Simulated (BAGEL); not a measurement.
# RI-MP2/cc-pVDZ (density fitting with qzvpp-jkfit) run of [CH3BNO2]− (SMILES N#C[BH-](O)O)

Aim: the energy change on altering one bond length of [CH3BNO2]− at RI-MP2/cc-pVDZ (density fitting with qzvpp-jkfit), from 2 runs. 

The calculation is run with BAGEL 1.2.2.

6 further runs of the same task are left out: 6 that didn't finish.

## (1) Starting point

The species is [CH3BNO2]− (8 atoms), meant as a singlet with charge -1. SMILES: `N#C[BH-](O)O`. The shape is that of a GFN2-xTB optimisation. This is one conformer, not always the lowest.

Bond lengths: N1–C2 1.155 Å, C2–B3 1.586 Å, B3–O4 1.501 Å, B3–O5 1.502 Å, B3–H6 1.224 Å, O4–H7 0.957 Å, O5–H8 0.956 Å. Angles: N1–C2–B3 176.4°, C2–B3–O4 109.6°, C2–B3–O5 107.5°, O4–B3–O5 111.1°, C2–B3–H6 109.4°, O4–B3–H6 107.0°, O5–B3–H6 112.2°, B3–O4–H7 106.8°, B3–O5–H8 106.0°.

## (2) A single-point energy at RI-MP2/cc-pVDZ (density fitting with qzvpp-jkfit)

Input file input.json:

```json
{ "bagel" : [

{
  "title" : "molecule",
  "basis" : "cc-pvdz.json",
  "df_basis" : "qzvpp-jkfit",
  "angstrom" : true,
  "geometry" : [
    { "atom" : "N", "xyz" : [       1.573620,      -1.456890,       1.448180 ] },
    { "atom" : "C", "xyz" : [       0.859680,      -0.721240,       0.916230 ] },
    { "atom" : "B", "xyz" : [      -0.040770,       0.331500,       0.143970 ] },
    { "atom" : "O", "xyz" : [       0.506660,       0.546850,      -1.236450 ] },
    { "atom" : "O", "xyz" : [      -1.436340,      -0.221500,       0.091390 ] },
    { "atom" : "H", "xyz" : [       0.008410,       1.410160,       0.720920 ] },
    { "atom" : "H", "xyz" : [       0.481710,      -0.300990,      -1.680230 ] },
    { "atom" : "H", "xyz" : [      -1.952960,       0.412120,      -0.404000 ] }
  ]
},

{ "title" : "hf", "charge" : -1 },

{ "title" : "mp2", "charge" : -1, "ncore" : 5 }

]}
```

The basis set cc-pVDZ is read from a file made from the Basis Set Exchange's data (not shown).

On the command line:

```console
$ BAGEL_NUM_THREADS=1 BAGEL input.json > input.out
```

Output:

```text
* using 1 threads per process

  ===============================================================
  ===============================================================

  *** Geometry ***

  { "atom" : "N", "xyz" : [      2.973711,     -2.753123,      2.736664 ] },
  { "atom" : "C", "xyz" : [      1.624560,     -1.362946,      1.731424 ] },
  { "atom" : "B", "xyz" : [     -0.077044,      0.626444,      0.272064 ] },
  { "atom" : "O", "xyz" : [      0.957449,      1.033397,     -2.336552 ] },
  { "atom" : "O", "xyz" : [     -2.714289,     -0.418574,      0.172702 ] },
  { "atom" : "H", "xyz" : [      0.015893,      2.664816,      1.362341 ] },
  { "atom" : "H", "xyz" : [      0.910300,     -0.568789,     -3.175175 ] },
  { "atom" : "H", "xyz" : [     -3.690560,      0.778794,     -0.763449 ] },

  Number of auxiliary basis functions:      435

  Since a DF basis is specified, we compute 2- and 3-index integrals:
    o Being stored without compression. Storage requirement is 0.025 GB

  Number of basis functions:       85
  Number of electrons      :       37

    * METHOD: MOLECULE                             0.19

  *** RHF ***

  === Nuclear Repulsion ===
   142.8156377001

      * DIIS with orbital gradients will be used.

  === RHF iteration (cc-pvdz.json) ===
      0       -268.22634824          0.02075983           0.05
      1       -268.46716136          0.01471916           0.04
      2       -268.59791591          0.00197598           0.04
      3       -268.60013883          0.00108741           0.04
      4       -268.60079747          0.00022504           0.04
      5       -268.60083547          0.00005603           0.05
      6       -268.60083894          0.00001802           0.05
      7       -268.60083941          0.00000223           0.05
      8       -268.60083942          0.00000081           0.04
      9       -268.60083942          0.00000033           0.04
     10       -268.60083942          0.00000016           0.05
     11       -268.60083942          0.00000006           0.05
     12       -268.60083942          0.00000003           0.04
     13       -268.60083942          0.00000002           0.04
     14       -268.60083942          0.00000001           0.04
    * SCF iteration converged.

    * Permanent dipole moment:
           (    0.693782,    -0.078387,     0.901712) a.u.

    * METHOD: HF                                   0.82

  *** RHF ***

  === Nuclear Repulsion ===
   142.8156377001

      * DIIS with orbital gradients will be used.

  === RHF iteration (cc-pvdz.json) ===
      0       -268.60083942          0.00000000           0.04
    * SCF iteration converged.

    * Permanent dipole moment:
           (    0.693782,    -0.078388,     0.901712) a.u.

  === DF-MP2 calculation ===

    * freezing 5 orbitals
    * 3-index integral transformation done
    * assembly done

      MP2 correlation energy:   -0.7543580727      0.04

      MP2 total energy:       -269.3551974961

    * METHOD: MP2                                  0.15

  ===============================================================
```

Wall time 1.3 s (1 thread of Arm Neoverse V1, shared host); peak memory 0.1 GiB.

## (3) The distorted shape at the same level

Input file calc.json:

```json
{ "bagel" : [

{
  "title" : "molecule",
  "basis" : "cc-pvdz.json",
  "df_basis" : "qzvpp-jkfit",
  "angstrom" : true,
  "geometry" : [
    { "atom" : "N", "xyz" : [       1.680730,      -1.567257,       1.527987 ] },
    { "atom" : "C", "xyz" : [       0.859680,      -0.721240,       0.916230 ] },
    { "atom" : "B", "xyz" : [      -0.040770,       0.331500,       0.143970 ] },
    { "atom" : "O", "xyz" : [       0.506660,       0.546850,      -1.236450 ] },
    { "atom" : "O", "xyz" : [      -1.436340,      -0.221500,       0.091390 ] },
    { "atom" : "H", "xyz" : [       0.008410,       1.410160,       0.720920 ] },
    { "atom" : "H", "xyz" : [       0.481710,      -0.300990,      -1.680230 ] },
    { "atom" : "H", "xyz" : [      -1.952960,       0.412120,      -0.404000 ] }
  ]
},

{ "title" : "hf", "charge" : -1 },

{ "title" : "mp2", "charge" : -1, "ncore" : 5 }

]}
```

The basis set cc-pVDZ is read from a file made from the Basis Set Exchange's data (not shown).

On the command line:

```console
$ BAGEL_NUM_THREADS=1 BAGEL calc.json > calc.out
```

Output:

```text
* using 1 threads per process

  ===============================================================
  ===============================================================

  *** Geometry ***

  { "atom" : "N", "xyz" : [      3.176119,     -2.961686,      2.887477 ] },
  { "atom" : "C", "xyz" : [      1.624560,     -1.362946,      1.731424 ] },
  { "atom" : "B", "xyz" : [     -0.077044,      0.626444,      0.272064 ] },
  { "atom" : "O", "xyz" : [      0.957449,      1.033397,     -2.336552 ] },
  { "atom" : "O", "xyz" : [     -2.714289,     -0.418574,      0.172702 ] },
  { "atom" : "H", "xyz" : [      0.015893,      2.664816,      1.362341 ] },
  { "atom" : "H", "xyz" : [      0.910300,     -0.568789,     -3.175175 ] },
  { "atom" : "H", "xyz" : [     -3.690560,      0.778794,     -0.763449 ] },

  Number of auxiliary basis functions:      435

  Since a DF basis is specified, we compute 2- and 3-index integrals:
    o Being stored without compression. Storage requirement is 0.025 GB

  Number of basis functions:       85
  Number of electrons      :       37

    * METHOD: MOLECULE                             0.19

  *** RHF ***

  === Nuclear Repulsion ===
   139.0515640040

      * DIIS with orbital gradients will be used.

  === RHF iteration (cc-pvdz.json) ===
      0       -268.15693473          0.02117518           0.05
      1       -268.36134682          0.01735711           0.05
      2       -268.53104986          0.00334551           0.05
      3       -268.53647793          0.00174970           0.05
      4       -268.53837670          0.00024890           0.05
      5       -268.53843932          0.00007781           0.05
      6       -268.53844797          0.00003004           0.05
      7       -268.53844981          0.00000605           0.05
      8       -268.53844987          0.00000314           0.05
      9       -268.53844989          0.00000162           0.05
     10       -268.53844989          0.00000081           0.05
     11       -268.53844989          0.00000057           0.05
     12       -268.53844989          0.00000035           0.05
     13       -268.53844989          0.00000017           0.05
     14       -268.53844989          0.00000008           0.05
     15       -268.53844989          0.00000003           0.05
     16       -268.53844989          0.00000001           0.04
     17       -268.53844989          0.00000001           0.04
    * SCF iteration converged.

    * Permanent dipole moment:
           (    0.809980,    -0.207719,     0.998757) a.u.

    * METHOD: HF                                   1.01

  *** RHF ***

  === Nuclear Repulsion ===
   139.0515640040

      * DIIS with orbital gradients will be used.

  === RHF iteration (cc-pvdz.json) ===
      0       -268.53844989          0.00000000           0.05
    * SCF iteration converged.

    * Permanent dipole moment:
           (    0.809979,    -0.207719,     0.998757) a.u.

  === DF-MP2 calculation ===

    * freezing 5 orbitals
    * 3-index integral transformation done
    * assembly done

      MP2 correlation energy:   -0.7929793141      0.04

      MP2 total energy:       -269.3314292081

    * METHOD: MP2                                  0.15

  ===============================================================
```

It took 1.5 s on 1 thread of Arm Neoverse V1, shared host; peak memory 0.1 GiB.

## (4) What came out

Level: RI-MP2/cc-pVDZ (density fitting with qzvpp-jkfit), 5 core orbitals frozen.

```
                                                         quantity          value
                                        first shape: total energy  -269.35520 Eh
         first shape: correlation energy (5 core orbitals frozen)     -754.4 mEh
                                    distorted shape: total energy  -269.33143 Eh
     distorted shape: correlation energy (5 core orbitals frozen)     -793.0 mEh
energy change with the N1–C2 bond stretched from 1.155 to 1.328 Å       0.647 eV
```

In words: With the N1–C2 bond stretched from 1.155 to 1.328 Å the energy rises by 0.65 eV (14.9 kcal/mol). The first shape isn't relaxed at this level, so the change isn't measured from a minimum.
